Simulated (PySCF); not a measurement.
# C2H8BClS: core binding energies at several levels of theory, part 2 of 4

PySCF 2.14.0. Atoms count from 0. Earlier steps stand in the parts before.

### Step 5. Core holes by ΔSCF: PBE0, X2C

The job: settings as JSON, then the geometry in Å.

```
{"job": {"kind": "xps", "xc": "PBE0"}, "charge": 0, "multiplicity": 1}
C     -1.487544    -1.065302    -1.205969
S     -0.641864    -0.065063     0.027473
C     -1.124411     1.587345    -0.494643
B      1.251609    -0.181380    -0.504669
Cl     1.375543     0.282804    -2.289869
H     -2.570380    -0.899922    -1.133285
H     -1.098199    -0.806525    -2.201009
H     -1.254148    -2.113315    -0.976203
H     -2.216109     1.687887    -0.435327
H     -0.647076     2.290096     0.200791
H     -0.750604     1.761385    -1.513821
H      1.506877    -1.349431    -0.286989
H      1.778285     0.618484     0.243707
```

With the program's defaults for keys left out, this is: delta-SCF UKS PBE0, pcX-2 on the ionised atom, pcseg-1 elsewhere, spin-free X2C.

The program printed:

```text
ground state, core basis on atom 0 (C), 149 functions
  cycle   1  E = -966.07316490  |g| = 3.00e-01
  cycle   2  E = -966.08061518  |g| = 2.77e-01
  cycle   3  E = -966.10366409  |g| = 3.43e-02
  cycle   4  E = -966.10398798  |g| = 1.18e-02
  cycle   5  E = -966.10402859  |g| = 3.79e-03
  cycle   6  E = -966.10403265  |g| = 8.30e-04
  cycle   7  E = -966.10403270  |g| = 1.75e-04
  E(ground) = -966.10402883 Eh
hole in C 1s of atom 0
  cycle   1  E = -954.82673793  |g| = 1.51e+00
  cycle   2  E = -953.93198199  |g| = 1.89e+00
  cycle   3  E = -955.31187020  |g| = 3.67e-01
  cycle   4  E = -955.37543373  |g| = 1.51e-01
  cycle   5  E = -955.38948382  |g| = 3.86e-02
  cycle   6  E = -955.39024638  |g| = 7.31e-03
  cycle   7  E = -955.39028159  |g| = 2.90e-03
  cycle   8  E = -955.39029026  |g| = 1.40e-03
  cycle   9  E = -955.39029304  |g| = 5.49e-04
  cycle  10  E = -955.39029356  |g| = 1.38e-04
  E(ion) = -955.39028235 Eh   <S^2> = 0.7657   hole on atom = 1.000   binding energy = 291.536 eV
ground state, core basis on atom 1 (S), 160 functions
  cycle   1  E = -966.24488969  |g| = 2.77e-01
  cycle   2  E = -966.24495468  |g| = 3.55e-02
  cycle   3  E = -966.24493678  |g| = 2.93e-02
  cycle   4  E = -966.24511255  |g| = 4.74e-03
  cycle   5  E = -966.24511748  |g| = 9.06e-04
  cycle   6  E = -966.24511699  |g| = 9.05e-05
  E(ground) = -966.24515742 Eh
hole in S 1s of atom 1
  cycle   1  E = -874.04135895  |g| = 5.14e+00
  cycle   2  E = -872.79828415  |g| = 2.68e+00
  cycle   3  E = -873.03984948  |g| = 1.90e+00
  cycle   4  E = -875.22927792  |g| = 1.74e-01
  cycle   5  E = -875.22816045  |g| = 1.86e-01
  cycle   6  E = -875.24775791  |g| = 1.24e-02
  cycle   7  E = -875.24784623  |g| = 6.24e-03
  cycle   8  E = -875.24786654  |g| = 1.58e-03
  cycle   9  E = -875.24786810  |g| = 4.08e-04
  E(ion) = -875.24794143 Eh   <S^2> = 0.7517   hole on atom = 1.000   binding energy = 2476.160 eV
hole in S 2p of atom 1
  cycle   1  E = -959.53350770  |g| = 1.53e+00
  cycle   2  E = -958.65879487  |g| = 1.74e+00
  cycle   3  E = -959.82266769  |g| = 4.63e-01
  cycle   4  E = -959.96270486  |g| = 8.67e-02
  cycle   5  E = -959.96614243  |g| = 3.82e-02
  cycle   6  E = -959.96693341  |g| = 7.89e-03
  cycle   7  E = -959.96697217  |g| = 2.61e-03
  cycle   8  E = -959.96697533  |g| = 5.03e-04
  cycle   9  E = -959.96697526  |g| = 1.91e-04
  E(ion) = -959.96703213 Eh   <S^2> = 0.7523   hole on atom = 1.001   binding energy = 170.836 eV
  2p3/2 = 170.528 eV   2p1/2 = 171.752 eV
ground state, core basis on atom 3 (B), 149 functions
  cycle   1  E = -966.09902796  |g| = 4.71e-02
  cycle   2  E = -966.09901443  |g| = 1.89e-02
  cycle   3  E = -966.09905337  |g| = 1.48e-02
  cycle   4  E = -966.09911843  |g| = 1.01e-03
  cycle   5  E = -966.09911904  |g| = 2.26e-04
  E(ground) = -966.09884983 Eh
hole in B 1s of atom 3
  cycle   1  E = -958.50188977  |g| = 1.18e+00
  cycle   2  E = -957.84242464  |g| = 1.54e+00
  cycle   3  E = -958.88756721  |g| = 2.91e-01
  cycle   4  E = -958.93100699  |g| = 9.22e-02
  cycle   5  E = -958.93575553  |g| = 2.08e-02
  cycle   6  E = -958.93598674  |g| = 6.59e-03
  cycle   7  E = -958.93601562  |g| = 1.89e-03
  cycle   8  E = -958.93602227  |g| = 1.03e-03
  cycle   9  E = -958.93602392  |g| = 3.06e-04
  E(ion) = -958.93579113 Eh   <S^2> = 0.7691   hole on atom = 1.000   binding energy = 194.917 eV
ground state, core basis on atom 4 (Cl), 160 functions
  cycle   1  E = -966.28898397  |g| = 3.25e-01
  cycle   2  E = -966.28911244  |g| = 3.23e-02
  cycle   3  E = -966.28912295  |g| = 1.91e-02
  cycle   4  E = -966.28917054  |g| = 4.12e-03
  cycle   5  E = -966.28917478  |g| = 6.87e-04
  cycle   6  E = -966.28917569  |g| = 7.60e-05
  E(ground) = -966.28884694 Eh
hole in Cl 1s of atom 4
  cycle   1  E = -861.24729475  |g| = 5.51e+00
  cycle   2  E = -861.98033953  |g| = 1.95e+00
  cycle   3  E = -862.41832923  |g| = 4.65e-01
  cycle   4  E = -862.48849501  |g| = 1.22e-01
  cycle   5  E = -862.49580639  |g| = 3.29e-02
  cycle   6  E = -862.49642865  |g| = 4.57e-03
  cycle   7  E = -862.49643719  |g| = 1.86e-03
  cycle   8  E = -862.49643964  |g| = 2.58e-04
  E(ion) = -862.49620854 Eh   <S^2> = 0.7512   hole on atom = 1.000   binding energy = 2824.342 eV
hole in Cl 2p of atom 4
  cycle   1  E = -958.29833582  |g| = 1.66e+00
  cycle   2  E = -958.48652379  |g| = 1.07e+00
  cycle   3  E = -958.75491551  |g| = 1.02e-01
  cycle   4  E = -958.75904299  |g| = 5.88e-02
  cycle   5  E = -958.76114476  |g| = 1.22e-02
  cycle   6  E = -958.76122170  |g| = 1.83e-03
  cycle   7  E = -958.76122368  |g| = 5.78e-04
  cycle   8  E = -958.76122450  |g| = 1.94e-04
  E(ion) = -958.76097712 Eh   <S^2> = 0.7523   hole on atom = 1.001   binding energy = 204.844 eV
  2p3/2 = 204.206 eV   2p1/2 = 205.851 eV
```

Wall time 35 s (1 thread of Arm Neoverse V2, shared host); peak memory 0.69 GiB.

The holes in one table. −ε is the ground-state orbital energy:

| hole | stands for | environment | ΔSCF (eV; 2p as the shell's mean) | −ε (eV) | ⟨S²⟩ |
| --- | --- | --- | --- | --- | --- |
| C1s on C0 | C0, C2 | methyl carbon bonded to S | 291.54 | 279.9 | 0.766 |
| S1s on S1 | S1 | sulfur bonded to 2 C, B | 2476.16 | 2431.7 | 0.752 |
| S2p on S1 | S1 | sulfur bonded to 2 C, B | 170.94 | 163.3 | 0.752 |
| B1s on B3 | B3 | boron bonded to Cl, S, 2 H | 194.92 | 184.6 | 0.769 |
| Cl1s on Cl4 | Cl4 | chlorine bonded to B | 2824.34 | 2775.8 | 0.751 |
| Cl2p on Cl4 | Cl4 | chlorine bonded to B | 204.75 | 196.3 | 0.752 |

Each hole run stands for the others of its class of like atoms.

With the spin-orbit splitting: S1 2p3/2 170.53, 2p1/2 171.75 eV; Cl4 2p3/2 204.21, 2p1/2 205.85 eV. The table gives each 2p level as the mean over the whole 2p shell (two parts 2p3/2, one part 2p1/2), which differs a little from the single hole in the log.

### Step 6. Core-electron binding energies: PBE, X2C

Settings changed since step 5:

```diff
@@ -1,2 +1,2 @@
-{"job": {"kind": "xps", "xc": "PBE0"}, "charge": 0, "multiplicity": 1}
+{"job": {"kind": "xps", "xc": "PBE"}, "charge": 0, "multiplicity": 1}
 C     -1.487544    -1.065302    -1.205969
```

With the program's defaults for keys left out, this is: delta-SCF UKS PBE, pcX-2 on the ionised atom, pcseg-1 elsewhere, spin-free X2C.

The program printed:

```text
ground state, core basis on atom 0 (C), 149 functions
  cycle   1  E = -965.95242473  |g| = 4.40e-01
  cycle   2  E = -965.90062521  |g| = 6.19e-01
  cycle   3  E = -966.01331268  |g| = 6.66e-02
  cycle   4  E = -966.01464021  |g| = 2.12e-02
  cycle   5  E = -966.01476137  |g| = 9.15e-03
  cycle   6  E = -966.01478796  |g| = 1.79e-03
  cycle   7  E = -966.01478528  |g| = 3.62e-04
  E(ground) = -966.01476329 Eh
hole in C 1s of atom 0
  cycle   1  E = -954.75258466  |g| = 1.52e+00
  cycle   2  E = -951.34749416  |g| = 2.81e+00
  cycle   3  E = -955.02078879  |g| = 6.36e-01
  cycle   4  E = -955.12366004  |g| = 5.29e-01
  cycle   5  E = -955.31190836  |g| = 9.93e-02
  cycle   6  E = -955.31638592  |g| = 5.68e-02
  cycle   7  E = -955.31831607  |g| = 1.15e-02
  cycle   8  E = -955.31839485  |g| = 3.39e-03
  cycle   9  E = -955.31840001  |g| = 9.38e-04
  cycle  10  E = -955.31840258  |g| = 2.93e-04
  E(ion) = -955.31836433 Eh   <S^2> = 0.7628   hole on atom = 1.000   binding energy = 291.064 eV
ground state, core basis on atom 1 (S), 160 functions
  cycle   1  E = -966.15653401  |g| = 3.54e-01
  cycle   2  E = -966.15644971  |g| = 5.61e-02
  cycle   3  E = -966.15606265  |g| = 6.03e-02
  cycle   4  E = -966.15684379  |g| = 1.14e-02
  cycle   5  E = -966.15687727  |g| = 3.05e-03
  cycle   6  E = -966.15688148  |g| = 4.37e-04
  E(ground) = -966.15689753 Eh
hole in S 1s of atom 1
  cycle   1  E = -873.99719233  |g| = 5.18e+00
  cycle   2  E = -869.08201390  |g| = 3.65e+00
  cycle   3  E = -859.26497582  |g| = 4.03e+00
  cycle   4  E = -875.03971038  |g| = 5.23e-01
  cycle   5  E = -875.05678913  |g| = 5.20e-01
  cycle   6  E = -875.20207233  |g| = 1.26e-01
  cycle   7  E = -875.21137944  |g| = 2.20e-02
  cycle   8  E = -875.21165849  |g| = 5.93e-03
  cycle   9  E = -875.21167358  |g| = 2.68e-03
  cycle  10  E = -875.21167784  |g| = 5.90e-04
  cycle  11  E = -875.21167741  |g| = 1.45e-04
  E(ion) = -875.21172363 Eh   <S^2> = 0.7513   hole on atom = 1.000   binding energy = 2474.744 eV
hole in S 2p of atom 1
  cycle   1  E = -959.46076647  |g| = 1.54e+00
  cycle   2  E = -954.91204874  |g| = 2.92e+00
  cycle   3  E = -959.40804153  |g| = 8.39e-01
  cycle   4  E = -959.88309115  |g| = 1.72e-01
  cycle   5  E = -959.88760380  |g| = 1.33e-01
  cycle   6  E = -959.89632371  |g| = 2.43e-02
  cycle   7  E = -959.89662092  |g| = 1.22e-02
  cycle   8  E = -959.89671487  |g| = 2.46e-03
  cycle   9  E = -959.89671764  |g| = 1.09e-03
  cycle  10  E = -959.89671831  |g| = 1.92e-04
  E(ion) = -959.89674080 Eh   <S^2> = 0.7514   hole on atom = 1.001   binding energy = 170.348 eV
  2p3/2 = 170.058 eV   2p1/2 = 171.296 eV
ground state, core basis on atom 3 (B), 149 functions
  cycle   1  E = -966.00943393  |g| = 5.84e-02
  cycle   2  E = -966.00924035  |g| = 3.27e-02
  cycle   3  E = -966.00925711  |g| = 3.15e-02
  cycle   4  E = -966.00955517  |g| = 2.17e-03
  cycle   5  E = -966.00955935  |g| = 5.50e-04
  cycle   6  E = -966.00955671  |g| = 1.12e-04
  E(ground) = -966.00916823 Eh
hole in B 1s of atom 3
  cycle   1  E = -958.42445288  |g| = 1.19e+00
  cycle   2  E = -956.93349610  |g| = 2.02e+00
  cycle   3  E = -958.78119632  |g| = 3.70e-01
  cycle   4  E = -958.83818827  |g| = 2.00e-01
  cycle   5  E = -958.86023997  |g| = 5.67e-02
  cycle   6  E = -958.86198398  |g| = 1.59e-02
  cycle   7  E = -958.86213122  |g| = 3.54e-03
  cycle   8  E = -958.86213533  |g| = 1.25e-03
  cycle   9  E = -958.86213644  |g| = 2.88e-04
  E(ion) = -958.86180608 Eh   <S^2> = 0.7661   hole on atom = 1.000   binding energy = 194.490 eV
ground state, core basis on atom 4 (Cl), 160 functions
  cycle   1  E = -966.20153101  |g| = 4.14e-01
  cycle   2  E = -966.20164181  |g| = 4.96e-02
  cycle   3  E = -966.20156055  |g| = 3.91e-02
  cycle   4  E = -966.20179615  |g| = 9.90e-03
  cycle   5  E = -966.20182485  |g| = 1.72e-03
  cycle   6  E = -966.20182787  |g| = 2.60e-04
  E(ground) = -966.20140820 Eh
hole in Cl 1s of atom 4
  cycle   1  E = -861.20298249  |g| = 5.56e+00
  cycle   2  E = -861.52410642  |g| = 2.37e+00
  cycle   3  E = -862.10698227  |g| = 8.78e-01
  cycle   4  E = -862.41012370  |g| = 2.92e-01
  cycle   5  E = -862.45226539  |g| = 1.25e-01
  cycle   6  E = -862.46150630  |g| = 1.93e-02
  cycle   7  E = -862.46166498  |g| = 9.52e-03
  cycle   8  E = -862.46171387  |g| = 1.14e-03
  cycle   9  E = -862.46171502  |g| = 2.90e-04
  E(ion) = -862.46143312 Eh   <S^2> = 0.7509   hole on atom = 1.000   binding energy = 2822.909 eV
hole in Cl 2p of atom 4
  cycle   1  E = -958.22164330  |g| = 1.67e+00
  cycle   2  E = -958.12737866  |g| = 1.38e+00
  cycle   3  E = -958.64435705  |g| = 2.57e-01
  cycle   4  E = -958.67314730  |g| = 1.51e-01
  cycle   5  E = -958.68714929  |g| = 4.14e-02
  cycle   6  E = -958.68806674  |g| = 7.21e-03
  cycle   7  E = -958.68809371  |g| = 1.60e-03
  cycle   8  E = -958.68809453  |g| = 5.41e-04
  cycle   9  E = -958.68809430  |g| = 1.34e-04
  E(ion) = -958.68779277 Eh   <S^2> = 0.7513   hole on atom = 1.001   binding energy = 204.456 eV
  2p3/2 = 203.790 eV   2p1/2 = 205.450 eV
```

Run time: 19 s. Hardware: 1 thread of Arm Neoverse V2, shared host; peak memory 0.6 GiB.

Binding energies by hole, beside the orbital energy of the ground state; the difference holds orbital relaxation and, for a density functional, its self-interaction error:

| hole | stands for | environment | ΔSCF (eV; 2p as the shell's mean) | −ε (eV) | ⟨S²⟩ |
| --- | --- | --- | --- | --- | --- |
| C1s on C0 | C0, C2 | methyl carbon bonded to S | 291.06 | 270.6 | 0.763 |
| S1s on S1 | S1 | sulfur bonded to 2 C, B | 2474.74 | 2404.8 | 0.751 |
| S2p on S1 | S1 | sulfur bonded to 2 C, B | 170.47 | 156.5 | 0.751 |
| B1s on B3 | B3 | boron bonded to Cl, S, 2 H | 194.49 | 177.0 | 0.766 |
| Cl1s on Cl4 | Cl4 | chlorine bonded to B | 2822.91 | 2747.2 | 0.751 |
| Cl2p on Cl4 | Cl4 | chlorine bonded to B | 204.34 | 189.0 | 0.751 |

Each hole run stands for the others of its class of like atoms.

With the spin-orbit splitting: S1 2p3/2 170.06, 2p1/2 171.30 eV; Cl4 2p3/2 203.79, 2p1/2 205.45 eV. The table gives each 2p level as the mean over the whole 2p shell (two parts 2p3/2, one part 2p1/2), which differs a little from the single hole in the log.

### Step 7. Core holes by ΔSCF: HF, X2C

Settings changed since step 6:

```diff
@@ -1,2 +1,2 @@
-{"job": {"kind": "xps", "xc": "PBE"}, "charge": 0, "multiplicity": 1}
+{"job": {"kind": "xps", "xc": "HF"}, "charge": 0, "multiplicity": 1}
 C     -1.487544    -1.065302    -1.205969
```

With the program's defaults for keys left out, this is: delta-SCF UKS HF, pcX-2 on the ionised atom, pcseg-1 elsewhere, spin-free X2C.

The program printed:

```text
ground state, core basis on atom 0 (C), 149 functions
  cycle   1  E = -964.24858654  |g| = 4.49e-01
  cycle   2  E = -964.31812286  |g| = 1.86e-01
  cycle   3  E = -964.32789376  |g| = 4.49e-02
  cycle   4  E = -964.32892724  |g| = 7.27e-03
  cycle   5  E = -964.32895869  |g| = 2.41e-03
  cycle   6  E = -964.32896257  |g| = 7.21e-04
  cycle   7  E = -964.32896294  |g| = 1.81e-04
  E(ground) = -964.32896294 Eh
hole in C 1s of atom 0
  cycle   1  E = -953.03527701  |g| = 1.49e+00
  cycle   2  E = -953.36582762  |g| = 8.17e-01
  cycle   3  E = -953.59083304  |g| = 1.15e-01
  cycle   4  E = -953.59694261  |g| = 2.43e-02
  cycle   5  E = -953.59764364  |g| = 1.55e-02
  cycle   6  E = -953.59814725  |g| = 8.61e-03
  cycle   7  E = -953.59836632  |g| = 3.23e-03
  cycle   8  E = -953.59839801  |g| = 1.25e-03
  cycle   9  E = -953.59840257  |g| = 6.39e-04
  cycle  10  E = -953.59840401  |g| = 3.13e-04
  E(ion) = -953.59840401 Eh   <S^2> = 0.7962   hole on atom = 1.000   binding energy = 291.993 eV
ground state, core basis on atom 1 (S), 160 functions
  cycle   1  E = -964.47076654  |g| = 9.97e-02
  cycle   2  E = -964.47104023  |g| = 1.03e-02
  cycle   3  E = -964.47105965  |g| = 3.39e-03
  cycle   4  E = -964.47106318  |g| = 1.15e-03
  cycle   5  E = -964.47106396  |g| = 3.24e-04
  E(ground) = -964.47106396 Eh
hole in S 1s of atom 1
  cycle   1  E = -872.15822792  |g| = 5.05e+00
  cycle   2  E = -873.16250362  |g| = 1.17e+00
  cycle   3  E = -873.33184727  |g| = 1.65e-01
  cycle   4  E = -873.34194281  |g| = 3.64e-02
  cycle   5  E = -873.34259012  |g| = 7.10e-03
  cycle   6  E = -873.34265414  |g| = 3.33e-03
  cycle   7  E = -873.34267042  |g| = 1.59e-03
  cycle   8  E = -873.34267664  |g| = 7.63e-04
  cycle   9  E = -873.34267843  |g| = 2.68e-04
  E(ion) = -873.34267843 Eh   <S^2> = 0.7545   hole on atom = 1.000   binding energy = 2479.730 eV
hole in S 2p of atom 1
  cycle   1  E = -957.76638552  |g| = 1.50e+00
  cycle   2  E = -958.10883156  |g| = 5.92e-01
  cycle   3  E = -958.19209247  |g| = 4.89e-02
  cycle   4  E = -958.19365187  |g| = 1.86e-02
  cycle   5  E = -958.19390947  |g| = 5.78e-03
  cycle   6  E = -958.19395706  |g| = 2.55e-03
  cycle   7  E = -958.19396710  |g| = 1.08e-03
  cycle   8  E = -958.19396984  |g| = 5.34e-04
  cycle   9  E = -958.19397066  |g| = 2.11e-04
  E(ion) = -958.19397066 Eh   <S^2> = 0.7579   hole on atom = 1.001   binding energy = 170.808 eV
  2p3/2 = 170.429 eV   2p1/2 = 171.614 eV
ground state, core basis on atom 3 (B), 149 functions
  cycle   1  E = -964.32404954  |g| = 2.69e-02
  cycle   2  E = -964.32418153  |g| = 5.54e-03
  cycle   3  E = -964.32419264  |g| = 2.21e-03
  cycle   4  E = -964.32419461  |g| = 5.74e-04
  cycle   5  E = -964.32419488  |g| = 1.44e-04
  E(ground) = -964.32419488 Eh
hole in B 1s of atom 3
  cycle   1  E = -956.71602181  |g| = 1.16e+00
  cycle   2  E = -956.96806771  |g| = 6.17e-01
  cycle   3  E = -957.13450205  |g| = 1.26e-01
  cycle   4  E = -957.14334133  |g| = 2.22e-02
  cycle   5  E = -957.14399894  |g| = 1.40e-02
  cycle   6  E = -957.14451061  |g| = 9.04e-03
  cycle   7  E = -957.14484313  |g| = 4.31e-03
  cycle   8  E = -957.14493139  |g| = 1.83e-03
  cycle   9  E = -957.14495314  |g| = 1.46e-03
  cycle  10  E = -957.14497032  |g| = 1.57e-03
  cycle  11  E = -957.14495639  |g| = 1.39e-03
  cycle  12  E = -957.14492844  |g| = 1.07e-03
  cycle  13  E = -957.14492497  |g| = 5.96e-04
  cycle  14  E = -957.14492457  |g| = 1.69e-04
  E(ion) = -957.14492457 Eh   <S^2> = 0.8082   hole on atom = 1.000   binding energy = 195.358 eV
ground state, core basis on atom 4 (Cl), 160 functions
  cycle   1  E = -964.51154930  |g| = 1.15e-01
  cycle   2  E = -964.51171930  |g| = 9.89e-03
  cycle   3  E = -964.51172718  |g| = 2.48e-03
  cycle   4  E = -964.51172826  |g| = 6.28e-04
  cycle   5  E = -964.51172849  |g| = 2.17e-04
  E(ground) = -964.51172849 Eh
hole in Cl 1s of atom 4
  cycle   1  E = -859.35540704  |g| = 5.42e+00
  cycle   2  E = -860.45944861  |g| = 1.14e+00
  cycle   3  E = -860.57311232  |g| = 1.02e-01
  cycle   4  E = -860.57502060  |g| = 1.29e-02
  cycle   5  E = -860.57509359  |g| = 3.44e-03
  cycle   6  E = -860.57510427  |g| = 1.32e-03
  cycle   7  E = -860.57510631  |g| = 4.53e-04
  E(ion) = -860.57510631 Eh   <S^2> = 0.7526   hole on atom = 1.000   binding energy = 2828.260 eV
hole in Cl 2p of atom 4
  cycle   1  E = -956.53587106  |g| = 1.63e+00
  cycle   2  E = -956.94115998  |g| = 5.54e-01
  cycle   3  E = -956.98742118  |g| = 2.82e-02
  cycle   4  E = -956.98790489  |g| = 9.31e-03
  cycle   5  E = -956.98799402  |g| = 4.22e-03
  cycle   6  E = -956.98801800  |g| = 1.63e-03
  cycle   7  E = -956.98802208  |g| = 5.70e-04
  cycle   8  E = -956.98802264  |g| = 2.10e-04
  E(ion) = -956.98802264 Eh   <S^2> = 0.7580   hole on atom = 1.001   binding energy = 204.730 eV
  2p3/2 = 204.181 eV   2p1/2 = 205.786 eV
```

It took 22 s on 1 thread of Arm Neoverse V2, shared host; peak memory 0.55 GiB.

The holes in one table. −ε is the ground-state orbital energy:

| hole | stands for | environment | ΔSCF (eV; 2p as the shell's mean) | −ε (eV) | ⟨S²⟩ |
| --- | --- | --- | --- | --- | --- |
| C1s on C0 | C0, C2 | methyl carbon bonded to S | 291.99 | 307.3 | 0.796 |
| S1s on S1 | S1 | sulfur bonded to 2 C, B | 2479.73 | 2512.0 | 0.755 |
| S2p on S1 | S1 | sulfur bonded to 2 C, B | 170.82 | 182.5 | 0.758 |
| B1s on B3 | B3 | boron bonded to Cl, S, 2 H | 195.36 | 207.0 | 0.808 |
| Cl1s on Cl4 | Cl4 | chlorine bonded to B | 2828.26 | 2861.5 | 0.753 |
| Cl2p on Cl4 | Cl4 | chlorine bonded to B | 204.72 | 217.0 | 0.758 |

Each hole run stands for the others of its class of like atoms.

With the spin-orbit splitting: S1 2p3/2 170.43, 2p1/2 171.61 eV; Cl4 2p3/2 204.18, 2p1/2 205.79 eV. The table gives each 2p level as the mean over the whole 2p shell (two parts 2p3/2, one part 2p1/2), which differs a little from the single hole in the log.

(Part 2 of 4 ends here.)
